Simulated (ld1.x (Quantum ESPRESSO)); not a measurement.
# Pseudopotential generation for rubidium: PAW, PBEsol

Do these settings give a usable potential? It is generated, then checked for transferability, scattering, ghosts and hardness.

Program: ld1.x (Quantum ESPRESSO) 7.5. Reference atom: PBEsol, scalar-relativistic, spherical and spin-unpolarised. All values are calculated.

## (1) Settings

The settings as typed:

```
element                 : rubidium (Rb, Z = 37)
type                    : PAW
frozen core             : [Ar] 3d10
valence charge          : 9
reference configuration : 4s2 4p6 5s1 5p0
partial waves           : 4s (bound): rcut 2.15, rcutus 2.35 bohr; 5s (bound): rcut 2.15, rcutus 2.35 bohr; 4p (bound): rcut 2.40, rcutus 2.65 bohr; 5p (bound, empty): rcut 2.40, rcutus 2.65 bohr; 4d channel at 0.05 Ry: rcut 1.75, rcutus 2.05 bohr
local potential         : all-electron potential smoothed inside 1.95 bohr (lloc = -1)
core correction         : Bessel-smoothed model core, default radius (core density twice the valence density)
augmentation charge     : BESSEL, radius 1.45 bohr
```

An earlier all-electron run gives the scale for the radii.

All-electron outer shells of the reference configuration (PBEsol, scalar-relativistic, ld1.x):

```tsv
shell	level (eV)	outermost node (bohr)	outermost maximum (bohr)
3p	-224.65	0.19	0.44
3d	-103.99	–	0.39
4s	-31.91	0.62	1.25
4p	-15.98	0.64	1.42
5s	-2.22	1.79	4.43
5p	-0.74	2.20	6.14
```

## (2) Generation

Input file Rb.in:

```
 &input
   title='Rb', zed=37., rel=1, dft='PBESOL', iswitch=3,
   config='[Kr] 4d-2 5s1 5p0',
   nld=3, rlderiv=2.90, eminld=-4.0, emaxld=5.0, deld=0.02
 /
 &inputp
   pseudotype=3, lpaw=.true., tm=.true., lloc=-1, rcloc=1.95,
   nlcc=.true., new_core_ps=.true.,
   which_augfun='BESSEL', rmatch_augfun=1.45,
   file_pseudopw='Rb.UPF', file_wfcaegen='ae.wfc', file_wfcncgen='nc.wfc', file_beta='beta', file_chi='chi', file_wfcusgen='us.wfc'
 /
5
4S  1  0   2.00   0.00  2.15  2.35  0.0
5S  2  0   1.00   0.00  2.15  2.35  0.0
4P  2  1   6.00   0.00  2.40  2.65  0.0
5P  3  1   0.00   0.00  2.40  2.65  0.0
4D  3  2  -2.00   0.05  1.75  2.05  0.0
 &test
   configts(1)='4s2 4p6 5s1 5p0'
 /
```

On the command line:

```
$ ld1.x < Rb.in > Rb.out
```

Output in Rb.out (without the banner and most projector matrices):

```text
     Program LD1 v.7.5

     !!!!!!!!!!!!!!!!!!! WARNING !!!!!!!!!!!!!!!!!!!!!!!
     Message from routine ld1_readin:
     US requires at least two energies per channel 4D
     !!!!!!!!!!!!!!!!!!!!!!!!!!!!!!!!!!!!!!!!!!!!!!!!!!!
     --------------------------- All-electron run ----------------------------

     Rb
     scalar relativistic calculation

     atomic number is 37.00
     dft =PBESOL   lsd =0 sic =0 latt =0  beta=0.20 tr2=1.0E-14
     Exchange-correlation= PBESOL
                           (   1   4  10   8   0   0   0)
     mesh =1219 r(mesh) = 100.89517 a.u. xmin = -7.00 dx = 0.01250
     1 Ry =  13.60569312 eV, c = 137.03599908

     n l     nl                  e(Ry)          e(Ha)          e(eV)
     1 0     1S 1( 2.00)     -1104.1761      -552.0880    -15023.0808
     2 0     2S 1( 2.00)      -147.5052       -73.7526     -2006.9111
     2 1     2P 1( 6.00)      -130.7933       -65.3966     -1779.5330
     3 0     3S 1( 2.00)       -21.8699       -10.9349      -297.5545
     3 1     3P 1( 6.00)       -16.5117        -8.2559      -224.6534
     4 0     4S 1( 2.00)        -2.3450        -1.1725       -31.9055
     4 1     4P 1( 6.00)        -1.1744        -0.5872       -15.9783
     3 2     3D 1(10.00)        -7.6431        -3.8216      -103.9899
     5 0     5S 1( 1.00)        -0.1633        -0.0817        -2.2222
     5 1     5P 1( 0.00)        -0.0542        -0.0271        -0.7372

     final scf error:  4.3E-15 reached in  36 iterations

     Etot =   -5958.688803 Ry,   -2979.344401 Ha,  -81072.091264 eV

     Ekin =    6102.143159 Ry,    3051.071580 Ha,   83023.887220 eV
     Encl =  -14364.473601 Ry,   -7182.236801 Ha, -195438.619689 eV
     Eh   =    2501.207354 Ry,    1250.603677 Ha,   34030.659695 eV
     Exc  =    -197.565715 Ry,     -98.782857 Ha,   -2688.018490 eV

     normalization and overlap integrals

     s(1S/1S) =  1.000000  <r> =   0.0403  <r2> =    0.0022  r(max) =   0.0264
     s(2S/2S) =  1.000000  <r> =   0.1779  <r2> =    0.0373  r(max) =   0.1498
     s(2P/2P) =  1.000000  <r> =   0.1552  <r2> =    0.0294  r(max) =   0.1196
     s(3S/3S) =  1.000000  <r> =   0.5110  <r2> =    0.2999  r(max) =   0.4500
     s(3P/3P) =  1.000000  <r> =   0.5191  <r2> =    0.3150  r(max) =   0.4444
     s(4S/4S) =  1.000000  <r> =   1.4551  <r2> =    2.4163  r(max) =   1.2543
     s(4P/4P) =  1.000000  <r> =   1.7257  <r2> =    3.4616  r(max) =   1.4213
     s(3D/3D) =  1.000000  <r> =   0.5255  <r2> =    0.3385  r(max) =   0.3922
     s(5S/5S) =  1.000000  <r> =   5.2495  <r2> =   31.6614  r(max) =   4.4330
     s(5P/5P) =  1.000000  <r> =   7.5310  <r2> =   65.6566  r(max) =   6.1354

     ------------------------ End of All-electron run ------------------------

     --------------------- Generating PAW atomic setup --------------------

      Generating local potential from pseudized AE potential:
      Matching radius rcloc =   1.9500

      Local pseudo, rcloc= 1.943 Estimated cut-off energy=     6.58 Ry

      Computing core charge for nlcc:

       r > 0.93 : true rho core
      Core charge pseudized with two Bessel functions
      Integrated core pseudo-charge :  13.47
      Wfc-us  4S rcutus= 2.373  Estimated cut-off energy=     9.65 Ry
      Wfc-us  5S rcutus= 2.373  Estimated cut-off energy=    19.56 Ry
      Wfc-us  4P rcutus= 2.622  Estimated cut-off energy=    12.16 Ry
      Wfc-us  5P rcutus= 2.622  Estimated cut-off energy=    22.00 Ry
      Wfc-us  4D rcutus= 2.042  Estimated cut-off energy=    25.98 Ry

     Required augmentation: BESSEL   radius:    1.450000
     Suggested rho cutoff for augmentation:  46.75 Ry

     Estimated PAW energy = -236.086456 Ryd

     The PAW screened D coefficients
     3.26873     1.50252     0.00000     0.00000     0.00000
     1.50252     0.56207     0.00000     0.00000     0.00000
     0.00000     0.00000     0.07028     0.16635     0.00000
     0.00000     0.00000     0.16635     0.04138     0.00000
     0.00000     0.00000     0.00000     0.00000     0.02714

     The PAW descreened D coefficients (US)
     0.66707    -0.18666     0.00000     0.00000     0.00000
    -0.18666    -0.25266     0.00000     0.00000     0.00000
     0.00000     0.00000     1.38093    -0.07386     0.00000
     0.00000     0.00000    -0.07386    -0.12894     0.00000
     0.00000     0.00000     0.00000     0.00000     0.04551

     ------------------- End of pseudopotential generation -------------------

     [... the all-electron block is printed once more ...]


     Computing logarithmic derivative in   2.91640
     Computing logarithmic derivative in   2.91640
     Computing the partial wave expansion
     R is outside the sphere for l=    0 j= 0.00
     R is outside the sphere for l=    0 j= 0.00
     R is outside the sphere for l=    1 j= 0.00
     R is outside the sphere for l=    1 j= 0.00
     R is outside the sphere for l=    2 j= 0.00

     ---------------------- Testing the pseudopotential ----------------------

     Rb
     scalar relativistic calculation

     atomic number is 37.00   valence charge is  9.00
     dft = SLA  PW   PSX  PSC   lsd =0 sic =0 latt =0  beta=0.20 tr2=1.0E-14
     mesh =1219 r(mesh) = 100.89517 xmin = -7.00 dx = 0.01250

     n l     nl             e AE (Ry)        e PS (Ry)    De AE-PS (Ry)
     1 0     4S   1( 2.00)       -2.34501       -2.34500       -0.00001
     2 1     4P   1( 6.00)       -1.17438       -1.17438       -0.00001
     2 0     5S   1( 1.00)       -0.16333       -0.16332       -0.00000
     3 1     5P   1( 0.00)       -0.05418       -0.05418       -0.00000

     eps = 6.4E-15  iter =  5

     Etot =   -5958.688803 Ry,   -2979.344401 Ha,  -81072.091264 eV
     Etotps =  -236.086455 Ry,    -118.043227 Ha,   -3212.119852 eV

     Ekin =      75.720611 Ry,      37.860306 Ha,    1030.231398 eV
     Encl =    -152.865932 Ry,     -76.432966 Ha,   -2079.846961 eV
     Ehrt =      38.624609 Ry,      19.312305 Ha,     525.514579 eV
     Ecxc =    -197.565743 Ry,     -98.782871 Ha,   -2688.018868 eV
     (Ecc =     -37.958837 Ry,     -18.979418 Ha,    -516.456281 eV)

     ---------------------- End of pseudopotential test ----------------------
```

Wall time 2.3 s (1 thread of Intel Xeon 6975P-C, shared host). This counts the later configuration tests of the new file too.

All-electron and pseudo partial waves u(r) = r·R(r), from the program's wave files:

| r (bohr) | 5s AE | 5s PS |
| --- | --- | --- |
| 0.132 | -0.0718 | -0.1044 |
| 0.265 | 0.0627 | -0.2014 |
| 0.398 | 0.1150 | -0.2828 |
| 0.530 | 0.0538 | -0.3426 |
| 0.663 | -0.0427 | -0.3785 |
| 0.795 | -0.1255 | -0.3888 |
| 0.928 | -0.1783 | -0.3753 |
| 1.060 | -0.1993 | -0.3416 |
| 1.193 | -0.1935 | -0.2918 |
| 1.325 | -0.1675 | -0.2320 |
| 1.458 | -0.1275 | -0.1664 |
| 1.590 | -0.0792 | -0.1003 |
| 1.723 | -0.0263 | -0.0357 |
| 1.855 | 0.0275 | 0.0244 |
| 1.988 | 0.0807 | 0.0803 |
| 2.120 | 0.1312 | 0.1313 |
| 2.252 | 0.1783 | 0.1783 |
| 2.385 | 0.2219 | 0.2219 |
| 2.518 | 0.2614 | 0.2614 |
| 2.650 | 0.2964 | 0.2964 |
| 2.782 | 0.3275 | 0.3275 |
| 2.915 | 0.3550 | 0.3550 |
| 3.048 | 0.3788 | 0.3788 |
| 3.180 | 0.3991 | 0.3991 |
| 3.312 | 0.4164 | 0.4164 |
| 3.445 | 0.4311 | 0.4311 |

## (3) Testing the new file in other configurations

Input file Rb.test.in:

```
 &input
   title='Rb', zed=37., rel=1, dft='PBESOL', iswitch=2,
   config='[Kr] 4d-2 5s1 5p0'
 /
 &test
   file_pseudo='Rb.UPF', nconf=6,
   configts(1)='4s2 4p6 5s1 5p0',
   configts(2)='4s2 4p6 5s0 5p0',
   configts(3)='4s2 4p6 5s0.5 5p0',
   configts(4)='4s2 4p6 5s0 5p1',
   configts(5)='4s1 4p6 5s1 5p0',
   configts(6)='4s2 4p5 5s1 5p0'
 /
```

On the command line:

```
$ ld1.x < Rb.test.in > Rb.test.out
```

Rb.test.out, the pseudopotential blocks:

```text
     ---------------------- Testing the pseudopotential ----------------------

     Rb
     scalar relativistic calculation

     atomic number is 37.00   valence charge is  9.00
     dft =SLA  PW   PSX  PSC   lsd =0 sic =0 latt =0  beta=0.20 tr2=1.0E-14
     mesh =1219 r(mesh) = 100.89517 xmin = -7.00 dx = 0.01250

     n l     nl             e AE (Ry)        e PS (Ry)    De AE-PS (Ry)
     1 0     4S   1( 2.00)       -2.34501       -2.34500       -0.00001
     2 1     4P   1( 6.00)       -1.17438       -1.17438       -0.00001
     2 0     5S   1( 1.00)       -0.16333       -0.16332       -0.00000
     3 1     5P   1( 0.00)       -0.05418       -0.05418       -0.00000

     eps = 6.5E-15  iter =  5

     Etot =   -5958.688803 Ry,   -2979.344401 Ha,  -81072.091263 eV
     Etotps =  -236.086455 Ry,    -118.043227 Ha,   -3212.119852 eV

     Ekin =      75.720611 Ry,      37.860306 Ha,    1030.231398 eV
     Encl =    -152.865932 Ry,     -76.432966 Ha,   -2079.846961 eV
     Ehrt =      38.624609 Ry,      19.312305 Ha,     525.514579 eV
     Ecxc =    -197.565743 Ry,     -98.782871 Ha,   -2688.018868 eV
     (Ecc =     -37.958837 Ry,     -18.979418 Ha,    -516.456281 eV)

     ---------------------- End of pseudopotential test ----------------------

     ---------------------- Testing the pseudopotential ----------------------

     Rb
     [...]
     n l     nl             e AE (Ry)        e PS (Ry)    De AE-PS (Ry)
     1 0     4S   1( 2.00)       -2.76499       -2.76489       -0.00010
     2 1     4P   1( 6.00)       -1.59061       -1.59055       -0.00007
     2 0     5S   1( 0.00)       -0.43469       -0.43468       -0.00000
     3 1     5P   1( 0.00)       -0.25811       -0.25813        0.00002

     eps = 1.3E-15  iter =  9

     Etot =   -5958.389741 Ry,   -2979.194870 Ha,  -81068.022321 eV
     Etotps =  -235.787386 Ry,    -117.893693 Ha,   -3208.050818 eV
     dEtot_ae =       0.299062 Ry
     dEtot_ps =       0.299068 Ry,   Delta E=      -0.000007 Ry

     [...]
     ---------------------- End of pseudopotential test ----------------------

     ---------------------- Testing the pseudopotential ----------------------

     Rb
     [...]
     n l     nl             e AE (Ry)        e PS (Ry)    De AE-PS (Ry)
     1 0     4S   1( 2.00)       -2.54021       -2.54018       -0.00004
     2 1     4P   1( 6.00)       -1.36837       -1.36834       -0.00002
     2 0     5S   1( 0.50)       -0.29712       -0.29712       -0.00000
     3 1     5P   1( 0.00)       -0.16081       -0.16081        0.00000

     eps = 6.9E-15  iter =  8

     Etot =   -5958.574056 Ry,   -2979.287028 Ha,  -81070.530057 eV
     Etotps =  -235.971704 Ry,    -117.985852 Ha,   -3210.558592 eV
     dEtot_ae =       0.114747 Ry
     dEtot_ps =       0.114751 Ry,   Delta E=      -0.000004 Ry

     [...]
     ---------------------- End of pseudopotential test ----------------------

     ---------------------- Testing the pseudopotential ----------------------

     Rb
     [...]
     n l     nl             e AE (Ry)        e PS (Ry)    De AE-PS (Ry)
     1 0     4S   1( 2.00)       -2.45284       -2.45279       -0.00005
     2 1     4P   1( 6.00)       -1.27989       -1.27983       -0.00006
     2 0     5S   1( 0.00)       -0.20920       -0.20919       -0.00001
     3 1     5P   1( 1.00)       -0.09748       -0.09748       -0.00000

     eps = 6.3E-15  iter = 10

     Etot =   -5958.579114 Ry,   -2979.289557 Ha,  -81070.598870 eV
     Etotps =  -235.976778 Ry,    -117.988389 Ha,   -3210.627624 eV
     dEtot_ae =       0.109689 Ry
     dEtot_ps =       0.109677 Ry,   Delta E=       0.000012 Ry

     [...]
     ---------------------- End of pseudopotential test ----------------------

     ---------------------- Testing the pseudopotential ----------------------

     Rb
     [...]
     n l     nl             e AE (Ry)        e PS (Ry)    De AE-PS (Ry)
     1 0     4S   1( 1.00)       -3.22497       -3.22402       -0.00095
     2 1     4P   1( 6.00)       -2.00089       -2.00041       -0.00048
     2 0     5S   1( 1.00)       -0.59808       -0.59819        0.00011
     3 1     5P   1( 0.00)       -0.38965       -0.38947       -0.00018

     eps = 8.1E-15  iter = 21

     Etot =   -5955.915003 Ry,   -2977.957501 Ha,  -81034.351792 eV
     Etotps =  -233.312757 Ry,    -116.656378 Ha,   -3174.381770 eV
     dEtot_ae =       2.773800 Ry
     dEtot_ps =       2.773698 Ry,   Delta E=       0.000102 Ry

     [...]
     ---------------------- End of pseudopotential test ----------------------

     ---------------------- Testing the pseudopotential ----------------------

     Rb
     [...]
     n l     nl             e AE (Ry)        e PS (Ry)    De AE-PS (Ry)
     1 0     4S   1( 2.00)       -3.17124       -3.17053       -0.00071
     2 1     4P   1( 5.00)       -1.95658       -1.95605       -0.00053
     2 0     5S   1( 1.00)       -0.59324       -0.59328        0.00004
     3 1     5P   1( 0.00)       -0.38784       -0.38796        0.00012

     eps = 6.0E-15  iter = 11

     Etot =   -5957.134359 Ry,   -2978.567179 Ha,  -81050.941976 eV
     Etotps =  -234.531820 Ry,    -117.265910 Ha,   -3190.967964 eV
     dEtot_ae =       1.554444 Ry
     dEtot_ps =       1.554635 Ry,   Delta E=      -0.000191 Ry

     [...]
     ---------------------- End of pseudopotential test ----------------------
```

The tests as a table, with energies relative to 4s2 4p6 5s1 5p0.

| valence configuration | charge | ΔE all-electron (eV) | error AE − PS (meV) |
| --- | --- | --- | --- |
| 4s2 4p6 5s0 5p0 | +1 | 4.069 | -0.1 |
| 4s2 4p6 5s0.5 5p0 | +0.5 | 1.561 | -0.1 |
| 4s2 4p6 5s0 5p1 | 0 | 1.492 | +0.2 |
| 4s1 4p6 5s1 5p0 | +1 | 37.739 | +1.4 |
| 4s2 4p5 5s1 5p0 | +1 | 21.149 | -2.6 |

## (4) Scattering by logarithmic derivatives

Taken from the files of the generation run. The phase is arctan(r·u′/u) with u = r·R, unwrapped, with energies in Ry. A pole is an energy at which the radial function vanishes at the test radius. The pseudo phase is shifted by a multiple of π to meet the all-electron one at the reference energy. Levels narrower than the energy grid can be missing from the poles. Left out: p, where the overlap operator is not positive , so their phases aren't trusted. The last column is the largest difference on the grid between −1 and +1 Ry.

| channel | radius (bohr) | reference (Ry) | poles AE | poles PS | window around the reference with phases within 0.05 rad (Ry) | largest difference near zero (rad) |
| --- | --- | --- | --- | --- | --- | --- |
| s | 2.92 | -0.16 | -2.24, 3.23 | -2.24, 3.28 | the whole range | 0.002 |
| d | 2.92 | 0.05 | 1.14 | 1.14 | below 2.8 | 0.001 |

Phases (rad) along the scan:

| E (Ry) | s AE | s PS | d AE | d PS |
| --- | --- | --- | --- | --- |
| -4.00 | 1.370 | 1.371 | 1.399 | 1.399 |
| -3.52 | 1.346 | 1.346 | 1.387 | 1.387 |
| -3.04 | 1.298 | 1.298 | 1.373 | 1.373 |
| -2.56 | 1.009 | 1.010 | 1.355 | 1.355 |
| -2.08 | -1.681 | -1.681 | 1.330 | 1.330 |
| -1.60 | -1.789 | -1.788 | 1.294 | 1.294 |
| -1.12 | -1.858 | -1.858 | 1.236 | 1.236 |
| -0.64 | -1.951 | -1.951 | 1.118 | 1.118 |
| -0.16 | -2.124 | -2.124 | 0.740 | 0.740 |
| 0.32 | -2.586 | -2.585 | -0.828 | -0.828 |
| 0.80 | -3.681 | -3.679 | -1.436 | -1.438 |
| 1.28 | -4.290 | -4.288 | -1.608 | -1.610 |
| 1.76 | -4.501 | -4.499 | -1.715 | -1.720 |
| 2.24 | -4.603 | -4.600 | -1.834 | -1.844 |
| 2.72 | -4.665 | -4.662 | -2.054 | -2.087 |
| 3.20 | -4.710 | -4.706 | -2.789 | -2.951 |
| 3.68 | -4.748 | -4.742 | -4.037 | -4.121 |
| 4.16 | -4.784 | -4.776 | -4.410 | -4.441 |
| 4.64 | -4.823 | -4.810 | -4.545 | -4.562 |

## (5) Cutoff and ghost test in a Bessel basis

This step uses the generator's waves and projectors in a separate script. Basis: spherical Bessel functions vanishing at 20 bohr, q² up to the cutoff; potential fixed at the reference.

No cutoffs are read. The overlap operator is not positive in p (lowest eigenvalue -0.280), so the test is not defined there. The ghost test is not conclusive.

## (6) Summary of results

| quantity | value |
| --- | --- |
| cutoffs | not determined |
| bound ghosts | not determined |
| largest test error (AE − PS) | -2.6 meV, for 4s2 4p5 5s1 5p0 |
| largest phase difference near zero energy, channels read | 0.002 rad |
| lowest eigenvalue of the overlap (Bessel basis) | -0.280 (p) |

In words: The overlap operator is not positive definite in p, so a plane-wave run would break down once the basis is large enough. The worst unpolarised test, 4s2 4p5 5s1 5p0, is off by 2.6 meV on 21.1 eV; by total energies transferability rates as very good. No cutoffs are read. Ghosts could not be judged. Near zero energy the phases of the channels with partial waves that could be evaluated agree within 0.002 rad. These are tests on the free atom; a crystal test is still owed.
